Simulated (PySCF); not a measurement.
# triplet SbH2Br at 6 levels

Wanted: a comparison of 6 runs (U-r2SCAN/STO-6G, UB2PLYP/STO-6G, UCCSDT/STO-6G, ROCCSD(T)/STO-6G, UCCSD(T)/STO-6G, FCI/STO-6G) of triplet SbH2Br. 

The calculation is run with PySCF 2.14.0.

2 further runs of the same task are left out: 2 set aside as unsound or not needed.

**1. The structure to begin with**

The species is SbH2Br (4 atoms), meant as a triplet with charge 0. As SMILES of the parent species, `[H][Sb]([H])[Br]`. The shape comes from GFN2-xTB, which is rough for such elements, and wasn't checked as a minimum. That shape belongs to the parent species and isn't relaxed for this state.

Bond lengths: Sb1–Br4 2.495 Å, Sb1–H2 1.706 Å, Sb1–H3 1.706 Å. Angles: H2–Sb1–Br4 89.7°, H3–Sb1–Br4 89.6°, H2–Sb1–H3 87.9°.

**2. The energy at U-r2SCAN/STO-6G (run 1)**

The input, run.py:

```python
from pyscf import gto, dft

system = gto.M(
    atom='''
Sb     0.160098     0.296800     1.625712
H      2.755296     0.233003    -0.284744
H     -1.081906     2.536938    -0.331439
Br    -1.833488    -3.066742    -1.009529
''',
    unit='bohr',
    max_memory=1860,
    verbose=3,
    spin=2,
    basis='sto-6g',
)

mf = dft.UKS(system)
mf.xc = 'r2scan'
mf.grids.level = 5
mf.conv_tol = 1e-10
mf.kernel()
if not mf.converged:
    mf = mf.newton().run(mf.mo_coeff, mf.mo_occ)

etot = mf.e_tot
print('E(%s) = %.9f' % ('R2SCAN', etot))
```

Launch:

```
$ OMP_NUM_THREADS=1 python run.py
```

Log:

```text
WARN: HOMO -0.447232419650739 >= LUMO -0.614572536272573

WARN: HOMO 0.0586967031978939 >= LUMO -0.029435640535714

WARN: HOMO 0.0347918220086709 >= LUMO -0.0924546905362641

WARN: HOMO 0.0227331971088122 >= LUMO -0.0994067246979247

WARN: HOMO 0.0227551634234012 >= LUMO -0.107484958582623

WARN: HOMO 0.022703499714458 >= LUMO -0.112705444398956

WARN: HOMO 0.022642005710576 >= LUMO -0.112622932303142

WARN: HOMO 0.0226461793923921 >= LUMO -0.112594069314222

WARN: HOMO 0.0226447060672377 >= LUMO -0.112591613341798

WARN: HOMO 0.0226402485791539 >= LUMO -0.112586865690725

WARN: HOMO 0.0226404081061568 >= LUMO -0.112585901380621

WARN: HOMO 0.022640322562985 >= LUMO -0.112586260873698

WARN: HOMO 0.0226403370225339 >= LUMO -0.112586239636155

converged SCF energy = -8848.28623463228  <S^2> = 2.0026269  2S+1 = 3.0017508
E(R2SCAN) = -8848.286234632
```

Run time: 25 s. Hardware: 1 thread of Arm Neoverse V1, shared host; peak memory 0.33 GiB.

**3. The energy at UB2PLYP/STO-6G (run 2)**

The input, input.py:

```python
from pyscf import gto, dft, mp

mol = gto.M(
    atom='Sb 0.084720 0.157060 0.860290; H 1.458040 0.123300 -0.150680; H -0.572520 1.342490 -0.175390; Br -0.970240 -1.622850 -0.534220',
    max_memory=1860,
    spin=2,
    basis='sto-6g',
    verbose=4,
)

mf = dft.UKS(mol, xc='0.53*HF + 0.47*B88, 0.73*LYP')
mf.conv_tol = 1e-10
mf.grids.level = 5
mf.kernel()
if not mf.converged:
    mf = mf.newton().run(mf.mo_coeff, mf.mo_occ)

pt = mp.MP2(mf, frozen=27).run()
e_final = mf.e_tot + 0.27 * pt.e_corr
print('PT2 part  %.8f' % (0.27 * pt.e_corr))
print('E(%s) = %.9f' % ('B2PLYP', e_final))
```

Launch:

```
$ OMP_NUM_THREADS=1 python input.py
```

Log:

```text
PySCF version 2.14.0

[INPUT] num. atoms = 4
[INPUT] num. electrons = 88
[INPUT] charge = 0
[INPUT] spin (= nelec alpha-beta = 2S) = 2
[INPUT] symmetry False subgroup None
[INPUT] Mole.unit = angstrom
[INPUT] Symbol           X                Y                Z      unit          X                Y                Z       unit  Magmom
[INPUT]  1 Sb     0.084720000000   0.157060000000   0.860290000000 AA    0.160097597273   0.296800385124   1.625712487702 Bohr   0.0
[INPUT]  2 H      1.458040000000   0.123300000000  -0.150680000000 AA    2.755296278661   0.233003231159  -0.284743932449 Bohr   0.0
[INPUT]  3 H     -0.572520000000   1.342490000000  -0.175390000000 AA   -1.081906000836   2.536938424967  -0.331439064987 Bohr   0.0
[INPUT]  4 Br    -0.970240000000  -1.622850000000  -0.534220000000 AA   -1.833487875098  -3.066742041250  -1.009529490265 Bohr   0.0

nuclear repulsion = 422.725779254949
number of shells = 21
number of NR pGTOs = 282
number of NR cGTOs = 47
basis = sto-6g
ecp = {}

[... 36 lines left out ...]
[... the frontier-level lines of each cycle are left out ...]
[... 5 lines left out ...]
[... 5 lines left out ...]
[... 5 lines left out ...]
[... 5 lines left out ...]
[... 5 lines left out ...]
[... 5 lines left out ...]
[... 5 lines left out ...]
[... 5 lines left out ...]

cycle= 9 E= -8847.08185549185  delta_E= -3.44e-08  |g|= 7.42e-06  |ddm|= 0.000751


cycle= 10 E= -8847.08185549217  delta_E= -3.22e-10  |g|= 2.8e-06  |ddm|= 6.52e-05


cycle= 11 E= -8847.08185549223  delta_E= -6e-11  |g|= 1.62e-06  |ddm|= 2.59e-05


Extra cycle  E= -8847.08185549221  delta_E= 1.64e-11  |g|= 8.73e-07  |ddm|= 9.42e-06
converged SCF energy = -8847.08185549221  <S^2> = 2.0025743  2S+1 = 3.0017157

******** <class 'pyscf.mp.ump2.UMP2'> ********
nocc = (np.int64(18), np.int64(16)), nmo = (20, 20)
frozen orbitals 27
E(UMP2) = -8847.12644869986  E_corr = -0.0445932076463672
E(SCS-UMP2) = -8847.12873530874  E_corr = -0.0468798165233178
E_corr(same-spin) = -0.00765234536806481
E_corr(oppo-spin) = -0.0369408622783024
PT2 part  -0.01204017
E(B2PLYP) = -8847.093895658
```

It took 17 s on 1 thread of Arm Neoverse V1, shared host; peak memory 0.33 GiB.

Runs 3 to 5 aren't shown in full; the table further down has their settings and results.

**4. The energy at FCI/STO-6G (run 6)**

The input, calc.py:

```python
from pyscf import gto, scf, mcscf

mol = gto.M(
    atom='''
Sb     0.160098     0.296800     1.625712
H      2.755296     0.233003    -0.284744
H     -1.081906     2.536938    -0.331439
Br    -1.833488    -3.066742    -1.009529
''',
    basis='sto-6g',
    charge=0,
    unit='bohr',
    spin=2,
    max_memory=1860,
    verbose=3,
)

calc0 = scf.ROHF(mol)
calc0.conv_tol = 1e-10
calc0.kernel()
if not calc0.converged:
    calc0 = calc0.newton().run(calc0.mo_coeff, calc0.mo_occ)

cas = mcscf.CASCI(calc0, calc0.mo_coeff.shape[-1] - 27, (mol.nelec[0] - 27, mol.nelec[1] - 27))  # full CI above the frozen core
cas.fix_spin_(ss=2.0)
cas.kernel()
e_final = cas.e_tot
print('E(%s) = %.9f' % ('FCI', e_final))
```

Launch:

```
$ OMP_NUM_THREADS=1 python calc.py
```

Log:

```text
converged SCF energy = -8844.33534994192
CASCI E = -8844.38781427350  E(CI) = -302.662490333134  S^2 = 2.0000000
E(FCI) = -8844.387814274
```

It took 2.4 min on 1 thread of Arm Neoverse V1, shared host; peak memory 0.34 GiB.

**5. All runs side by side**

```csv
run,level,frozen core orbitals,integration grid,energy (Eh),dipole moment (D) of the reference,HOMO energy (eV),⟨S²⟩,wall time
1,U-r2SCAN/STO-6G,–,5,-8848.286235,1.41,0.62,2.003,25 s
2,UB2PLYP/STO-6G,27,5,-8847.093896,1.80,-1.01,2.003,17 s
3,UCCSDT/STO-6G,27,–,-8844.387802,3.81,-2.44,2.013,9.3 s
4,ROCCSD(T)/STO-6G,27,–,-8844.387379,3.61,–,2.000,5.1 s
5,UCCSD(T)/STO-6G,27,–,-8844.387368,3.81,-2.44,2.013,4.8 s
6,FCI/STO-6G,27,–,-8844.387814,3.61,–,–,2.4 min
```

**6. Summary of results**

| quantity | value |
| --- | --- |
| run 6: total energy | -8844.38781 Eh |
| run 6: dipole moment (Hartree–Fock density) | 3.61 D |
| run 6: correlation energy (27 core orbitals frozen) | -52.5 mEh |

Against full CI in this basis: UCCSDT +0.0 mEh; ROCCSD(T) +0.4 mEh; UCCSD(T) +0.4 mEh. Totals of different functionals can't be ranked against each other. In runs 1, 2, 3, 4, 5, 6 the basis is minimal, so the values are rough. In runs 1, 2, 3, 4, 5, 6 relativity is left out where basis or elements ask for it. All runs together took 3.4 min, the longest 2.4 min.
